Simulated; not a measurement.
# Si2Sn: how the settings move a single-point run

Question: which choices in the input matter for Si2Sn? The cell is built on a prototype (ordering on diamond) and needn't be the phase found in nature.

Program: an electronic-structure code. Level of theory: reference: DFT, PBE, plane waves, PAW. These are calculated values, not measurements.

3 further runs of the same task are left out: 1 for a known fault of the program, 1 that didn't finish, 1 set aside as unsound or not needed.

**1. The system as given**

The structure is trigonal, space group P-3m1 (No. 164). The conventional cell has a = 4.119 Å, b = 4.119 Å, c = 10.107 Å, α = 90.00°, β = 90.00°, γ = 120.00°. Si (site symmetry 3m) is surrounded by 1 Si at 2.34 Å and 3 Sn at 2.55 Å. Si (site symmetry 3m) is surrounded by 3 Si at 2.48 Å and 1 Sn at 2.61 Å. Sn (site symmetry 3m) is surrounded by 4 Si at 2.55 to 2.61 Å.

Coordinates:

```cif
data_structure
_symmetry_space_group_name_H-M 'P-3m1'
_symmetry_Int_Tables_number 164
_cell_length_a 4.1188
_cell_length_b 4.1188
_cell_length_c 10.1070
_cell_angle_alpha 90.000
_cell_angle_beta 90.000
_cell_angle_gamma 120.000
_cell_volume 148.49
loop_
_atom_site_label
_atom_site_type_symbol
_atom_site_symmetry_multiplicity
_atom_site_Wyckoff_symbol
_atom_site_fract_x
_atom_site_fract_y
_atom_site_fract_z
_atom_site_occupancy
Si1 Si 2 c 0.00000 0.00000 0.88448 1
Si2 Si 2 d 0.66667 0.33333 0.53442 1
Sn1 Sn 2 d 0.33333 0.66667 0.20761 1
```

**2. The reference run**

Contents of input.yaml:

```yaml
crystal:
  lattice:
    - [4.1187931115, 0.0, 0.0]
    - [-2.0593965557, 3.5669794675, 0.0]
    - [0.0, 0.0, 10.1069557044]
  atoms:
    - { symbol: Si, position: [0.0, 0.0, 0.8844816236] }
    - { symbol: Si, position: [0.6666666667, 0.3333333333, 0.534421689] }
    - { symbol: Sn, position: [0.3333333333, 0.6666666667, 0.207614228] }
    - { symbol: Sn, position: [0.6666666667, 0.3333333333, 0.792385772] }
    - { symbol: Si, position: [0.3333333333, 0.6666666667, 0.465578311] }
    - { symbol: Si, position: [0.0, 0.0, 0.1155183764] }
kpoints:
  mp_grid: { grid: [6, 6, 2] }
hamiltonian:
  xc: pbe
scf:
  occupations: { method: fermi_dirac, width: 0.02 }
  n_extra_bands: 5
output:
  forces: true
  stress: true
  eigenvalues: true
```

Launch:

```sh
$ dft run input.yaml --threads 4 --pin off --max-ram 4608MiB --backend cpu --events-out ev --progress --plain --runs-dir out
```

The main lines of its log:

```text
[...]
Basis set: ecut = 420 eV, 2877 PW (Γ), exchange–correlation on 60×60×144 points (8 copies of the dense FFT grid, shifted against one another)
[...]
k-points: 14 of 72
[...]
SCF iter   1: F=—  HF=-14590.644296 eV  |F-HF|=—  |Δ(HF+E_count)|=         —  Δρ=1.75e-3  dr2=2.74e-2  ethr=1.77e-3  ⟨swp⟩=7.7  Hψ=1971  notcnv=0
preconditioner: auto → Resta (q_TF=auto, 2.228 Å⁻¹)  ε∞=5.3  [insulator: Δε(μ)=0.114 eV  Ē_g=7.180 eV  σ=0.020 eV  W_gap=0.89  n_scr=36 (ndim 8)  ℏωp=14.9 eV  f_vac=0.002  D(μ)=0.21/eV (n_scr^D=0)  ε∞_Penn≈5.3]
SCF iter   2: F=—  HF=-14590.638899 eV  |F-HF|=—  |Δ(HF+E_count)|=   5.40e-3  Δρ=9.68e-4  dr2=2.35e-3  ethr=6.22e-5  ⟨swp⟩=3.1  Hψ=668  notcnv=0  defer=8
[...]
SCF iter   7: F=—  HF=-14590.638784 eV  |F-HF|=—  |Δ(HF+E_count)|=   5.40e-8  Δρ=5.36e-6  dr2=2.28e-7  ethr=1.37e-8  ⟨swp⟩=2.0  Hψ=447  notcnv=0  defer=8
SCF iter   8: F=-14590.638784 eV  HF=-14590.638784 eV  |F-HF|=2.36e-9  |Δ(HF+E_count)|=   1.09e-7  Δρ=1.75e-6  dr2=1.60e-8  ethr=2.27e-10  ⟨swp⟩=8.7  Hψ=1793  notcnv=0
[...]
SCF converged after 8 iterations
Free energy (F): -14590.638784 eV
[...]
E sigma→0 (E₀):  -14590.638108 eV
[...]
Fermi energy:    7.306378 eV
[...]
  P = ⅓ Tr σ = 1.5950 GPa (15.950 kbar)
[...]
```

It took 1.9 s on 4 threads of Arm Neoverse N1, shared host; peak memory 0.46 GiB.

**3. Variant: ecutwfc 250**

Changes to input.yaml since step 2:

```diff
@@ -23 +23,3 @@
   eigenvalues: true
+basis:
+  ecutwfc: 250
```

Launch:

```sh
$ dft run input.yaml --threads 4 --pin off --max-ram 4608MiB --backend cpu --events-out ev --progress --plain --runs-dir out
```

The program printed, shortened:

```text
Warning: basis.ecutwfc = 250 eV is below the records' recommended 420 eV, and the density's cutoff is lower with it unless basis.ecutrho_ratio is high enough to keep the records' density cutoff: compare with a run at a higher cutoff
Warning: RAYON_NUM_THREADS=4 ignored (pool sized by the plan → 4); use --threads N
scf.n_extra_bands = 5 over 22 filled bands (N_el = 44.0): the run solves 27 bands
[...]
Pseudopotentials: kind: paw
Pseudopotential: Si, paw, valence charge 4, recommended cutoff 420 eV (normal), Si.paw
Pseudopotential: Sn, paw, valence charge 14, recommended cutoff 420 eV (normal), Sn.paw
Functional definition: PBE
[...]
Crystal: 6 atoms, lattice volume = 148.488 Å³
Basis set: ecut = 250 eV, 1359 PW (Γ), exchange–correlation on 48×48×108 points (8 copies of the dense FFT grid, shifted against one another)
Bands: 27, of which v1, the nominal top of the filled ones, is band 22 counted from 1 (21 counted from 0)
Symmetry: 12 space group operations
Space group: P-3m1 (ITA 164), of the structure as read, at distance tolerance 5.3e-5 Å
k-points: 14 of 72
[...]
SCF iter   1: F=—  HF=-14589.318089 eV  |F-HF|=—  |Δ(HF+E_count)|=         —  Δρ=6.95e-3  dr2=4.94e-2  ethr=1.77e-3  ⟨swp⟩=7.4  Hψ=1882  notcnv=0
[...]
SCF iter   8: F=-14589.300809 eV  HF=-14589.300809 eV  |F-HF|=1.24e-8  |Δ(HF+E_count)|=   9.05e-8  Δρ=2.54e-6  dr2=4.46e-8  ethr=2.27e-10  ⟨swp⟩=7.5  Hψ=1657  notcnv=0
[...]
SCF converged after 8 iterations
Free energy (F): -14589.300809 eV
[...]
E sigma→0 (E₀):  -14589.300123 eV
Entropy (-TS):   -0.001372 eV (-0.229 meV/atom)
Fermi energy:    7.327641 eV
[...]
--- Forces (eV/Å), atoms counted from 1 ---
  atom   1  Si    -0.00000000     0.00000000     0.08146289
  atom   2  Si    -0.00000000     0.00000000    -0.14478493
  atom   3  Sn    -0.00000000     0.00000000     0.08105579
  atom   4  Sn     0.00000000    -0.00000000    -0.08105579
  atom   5  Si     0.00000000    -0.00000000     0.14478493
  atom   6  Si     0.00000000    -0.00000000    -0.08146289
[...]
--- Stress (GPa, compression-positive) ---
        1.913804       0.000000      -0.000000
        0.000000       1.913804      -0.000000
       -0.000000      -0.000000       1.760018
  P = ⅓ Tr σ = 1.8625 GPa (18.625 kbar)
--- Band table (eV; the first three rows and the last of 14) ---
  k-point 0: bands = ["-14.3882", "-14.3882", "-14.3859", "-14.3849", "-14.3849", "-14.3805", "-14.3326", "-14.3326", "-14.3288", "-14.3288", "-4.4083", "-3.2923", "-3.0713", "1.5975", "1.8985", "5.5750", "5.5750", "6.2033", "6.2033", "6.9781", "7.3069", "7.3255", "7.3255", "8.3051", [...]
[...]
```

It took 1.1 s on 4 threads of Arm Neoverse N1, shared host; peak memory 0.36 GiB.

Changing the cutoff moves the energy by +223.0 meV/atom, and the largest force goes from 0.12 to 0.14 eV/Å. The lower cutoff gives the higher energy: the smaller basis describes the state less well. The log warns that the cutoff is under what these potentials recommend, so the shift is basis error. Cost: 1.1 s against 1.9 s.

**4. Changing settings: occupations.method methfessel_paxton, occupations.width 0.05**

Changes to input.yaml since step 2:

```diff
@@ -17,3 +17,3 @@
 scf:
-  occupations: { method: fermi_dirac, width: 0.02 }
+  occupations: { method: methfessel_paxton, width: 0.05 }
   n_extra_bands: 5
```

Launch:

```sh
$ dft run input.yaml --threads 4 --pin off --max-ram 4608MiB --backend cpu --events-out ev --progress --plain --runs-dir out
```

The program printed, shortened:

```text
Warning: RAYON_NUM_THREADS=4 ignored (pool sized by the plan → 4); use --threads N
scf.n_extra_bands = 5 over 22 filled bands (N_el = 44.0): the run solves 27 bands
[...]
Pseudopotentials: kind: paw
Pseudopotential: Si, paw, valence charge 4, recommended cutoff 420 eV (normal), Si.paw
Pseudopotential: Sn, paw, valence charge 14, recommended cutoff 420 eV (normal), Sn.paw
Functional definition: PBE
[...]
Crystal: 6 atoms, lattice volume = 148.488 Å³
Basis set: ecut = 420 eV, 2877 PW (Γ), exchange–correlation on 60×60×144 points (8 copies of the dense FFT grid, shifted against one another)
Bands: 27, of which v1, the nominal top of the filled ones, is band 22 counted from 1 (21 counted from 0)
Symmetry: 12 space group operations
Space group: P-3m1 (ITA 164), of the structure as read, at distance tolerance 5.3e-5 Å
k-points: 14 of 72
[...]
E sigma→0 (E₀):  -14590.637966 eV
Entropy (-TS):   -0.000544 eV (-0.091 meV/atom)
Fermi energy:    7.305992 eV
Step filling:    the computed levels leave a gap of 0.0000 eV = 0.0 smearing widths at the electron count; against every level under it full and every level over it empty, smearing changes F+E_penalty+E_count by -0.408 meV and its σ→0 estimate by -0.272 meV
[...]
--- Forces (eV/Å), atoms counted from 1 ---
  atom   1  Si    -0.00000000     0.00000000     0.08143974
  atom   2  Si    -0.00000000     0.00000000    -0.12062961
  atom   3  Sn    -0.00000000     0.00000000     0.06436583
  atom   4  Sn     0.00000000    -0.00000000    -0.06436583
  atom   5  Si     0.00000000    -0.00000000     0.12062961
  atom   6  Si     0.00000000    -0.00000000    -0.08143974
[...]
--- Stress (GPa, compression-positive) ---
        1.658387       0.000000      -0.000000
        0.000000       1.658387      -0.000000
       -0.000000      -0.000000       1.465914
  P = ⅓ Tr σ = 1.5942 GPa (15.942 kbar)
--- Band table (eV; the first three rows and the last of 14) ---
[... band rows left out ...]
[...]
```

Run time: 1.9 s. Hardware: 4 threads of Arm Neoverse N1, shared host; peak memory 0.47 GiB.

Changing the smearing leaves the energy as it was (0.0 meV/atom). Cost: 7 SCF cycles against 8.

**5. Changed: mp_grid.grid [2, 2, 2]**

Changes to input.yaml since step 2:

```diff
@@ -13,3 +13,3 @@
 kpoints:
-  mp_grid: { grid: [6, 6, 2] }
+  mp_grid: { grid: [2, 2, 2] }
 hamiltonian:
```

Launch:

```sh
$ dft run input.yaml --threads 4 --pin off --max-ram 4608MiB --backend cpu --events-out ev --progress --plain --runs-dir out
```

The program printed, shortened:

```text
Warning: RAYON_NUM_THREADS=4 ignored (pool sized by the plan → 4); use --threads N
scf.n_extra_bands = 5 over 22 filled bands (N_el = 44.0): the run solves 27 bands
[...]
Pseudopotentials: kind: paw
Pseudopotential: Si, paw, valence charge 4, recommended cutoff 420 eV (normal), Si.paw
Pseudopotential: Sn, paw, valence charge 14, recommended cutoff 420 eV (normal), Sn.paw
Functional definition: PBE
[...]
Crystal: 6 atoms, lattice volume = 148.488 Å³
Basis set: ecut = 420 eV, 2877 PW (Γ), exchange–correlation on 60×60×144 points (8 copies of the dense FFT grid, shifted against one another)
Bands: 27, of which v1, the nominal top of the filled ones, is band 22 counted from 1 (21 counted from 0)
Symmetry: 12 space group operations
Space group: P-3m1 (ITA 164), of the structure as read, at distance tolerance 5.3e-5 Å
k-points: 4 of 8
[...]
SCF iter   1: F=—  HF=-14587.155610 eV  |F-HF|=—  |Δ(HF+E_count)|=         —  Δρ=9.24e-3  dr2=1.78e-1  ethr=1.77e-3  ⟨swp⟩=7.2  Hψ=546  notcnv=0
[...]
SCF iter   9: F=-14587.128325 eV  HF=-14587.128325 eV  |F-HF|=4.94e-8  |Δ(HF+E_count)|=   1.89e-7  Δρ=2.92e-6  dr2=8.11e-8  ethr=2.27e-10  ⟨swp⟩=6.0  Hψ=488  notcnv=0
[...]
SCF converged after 9 iterations
Free energy (F): -14587.128325 eV
[...]
E sigma→0 (E₀):  -14587.125008 eV
Entropy (-TS):   -0.006632 eV (-1.105 meV/atom)
Fermi energy:    7.412427 eV
[...]
--- Forces (eV/Å), atoms counted from 1 ---
  atom   1  Si    -0.00000000     0.00000000     0.51099322
  atom   2  Si    -0.00000000     0.00000000    -0.11395693
  atom   3  Sn    -0.00000000     0.00000000     0.24274082
  atom   4  Sn     0.00000000    -0.00000000    -0.24274082
  atom   5  Si     0.00000000    -0.00000000     0.11395693
  atom   6  Si     0.00000000    -0.00000000    -0.51099322
[...]
--- Stress (GPa, compression-positive) ---
        6.944332       0.000000      -0.000000
        0.000000       6.944332      -0.000000
       -0.000000      -0.000000      -1.345524
  P = ⅓ Tr σ = 4.1810 GPa (41.810 kbar)
--- Band table (eV) ---
[... band rows left out ...]
[...]
```

It took 0.82 s on 4 threads of Arm Neoverse N1, shared host; peak memory 0.38 GiB.

Changing the k-point mesh moves the energy by +585.1 meV/atom, and the pressure goes from 1.6 to 4.2 GPa, the mesh shows a spacing of 0.07 eV at the Fermi level, which on a coarse mesh need not be a gap and the largest force goes from 0.12 to 0.51 eV/Å. The energy is not variational in the mesh, so the sign tells nothing. A gap read on a mesh depends on which points the mesh holds, and a coarse mesh shifts the density too. Cost: 9 SCF cycles against 8, 0.82 s against 1.9 s.

(Continued in part 2 of 2.)
